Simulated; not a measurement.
This script for a ladder of methods at one geometry of BFGeH₄O, SMILES O[B](F)[GeH3] with the Python package of the program (0.2.0) holds a mistake.

`methods.py`:
```python
"""BFGeH4O at several levels of theory."""

import dft as az

GEOMETRY = """
O     1.61430    1.13210   -0.00320
B     0.91690   -0.13170    0.08040
F     1.68890   -1.32870    0.10170
Ge   -1.01720   -0.24480    0.17290
H     1.63770    1.34250   -1.00540
H    -1.59690    0.52610    1.42450
H    -1.67980    0.37480   -1.09600
H    -1.47170   -1.72740    0.26930
"""


def main() -> None:
    mol = az.Crystal.molecule()
    for line in GEOMETRY.strip().splitlines():
        symbol, *xyz = line.split()
        mol = mol.atom(symbol, [float(v) for v in xyz])

    job = mol.calculation().basis(gaussian="def2-SVP")

    methods = ["mp2", "ccsd", "ccsd_t"]
    batch = az.Session.batch([job.correlation(m).input() for m in methods])
    reports = sorted(batch.execute().molecular_reports, key=lambda each: each["member"])
    print(f"Hartree-Fock reference {reports[0]['reference_energy_ev'] / 27.211386246:.6f} Ha")
    best = reports[-1]["free_energy_ev"] - reports[-1]["reference_energy_ev"]
    for method, each in zip(methods, reports):
        gained = each["free_energy_ev"] - each["reference_energy_ev"]
        print(f"{method:8s} total {each['free_energy_ev'] / 27.211386246:.6f} Ha  correlation {gained:9.4f} eV  ({100 * gained / best:.1f} % of the last)")


if __name__ == "__main__":
    main()
```

```console
$ python methods.py
Traceback (most recent call last):
  File "methods.py", line 36, in <module>
    main()
    ~~~~^^
  File "methods.py", line 27, in main
    reports = sorted(batch.execute().molecular_reports, key=lambda each: each["member"])
                     ^^^^^^^^^^^^^
AttributeError: 'dft.Session' object has no attribute 'execute'
$ echo $?
1
```

What is wrong, and how is it mended?

The fault: a session has to be planned before it's executed. The change:

```diff
--- before
+++ after
@@ -26,3 +26,3 @@
     batch = az.Session.batch([job.correlation(m).input() for m in methods])
-    reports = sorted(batch.execute().molecular_reports, key=lambda each: each["member"])
+    reports = sorted(batch.plan().execute().molecular_reports, key=lambda each: each["member"])
     print(f"Hartree-Fock reference {reports[0]['reference_energy_ev'] / 27.211386246:.6f} Ha")
```

With that change:

```console
$ python methods.py
Hartree-Fock reference -2276.318421 Ha
mp2      total -2277.012867 Ha  correlation  -18.8968 eV  (94.5 % of the last)
ccsd     total -2277.035493 Ha  correlation  -19.5125 eV  (97.6 % of the last)
ccsd_t   total -2277.053162 Ha  correlation  -19.9933 eV  (100.0 % of the last)
```

What to keep in mind:
- Total energies depend on the basis set; only differences at equal settings carry meaning.
- The geometry is a force-field or estimated start, not a minimum of this method, and the basis set is short of its limit. A lower total doesn't mark the better method: functionals have no common bound, and MP2 and coupled cluster aren't variational.
- Inner cores stay frozen; a filled d shell under the valence of the heavier atoms is correlated with it.

Of two timed runs behind this (inputs of 8 atoms; 1 unconverged or failed), the shorter lasted 0.4 s of wall time and the longer 22 s, on one thread of Arm Neoverse V2. The hosts were shared, and the program was a development build.
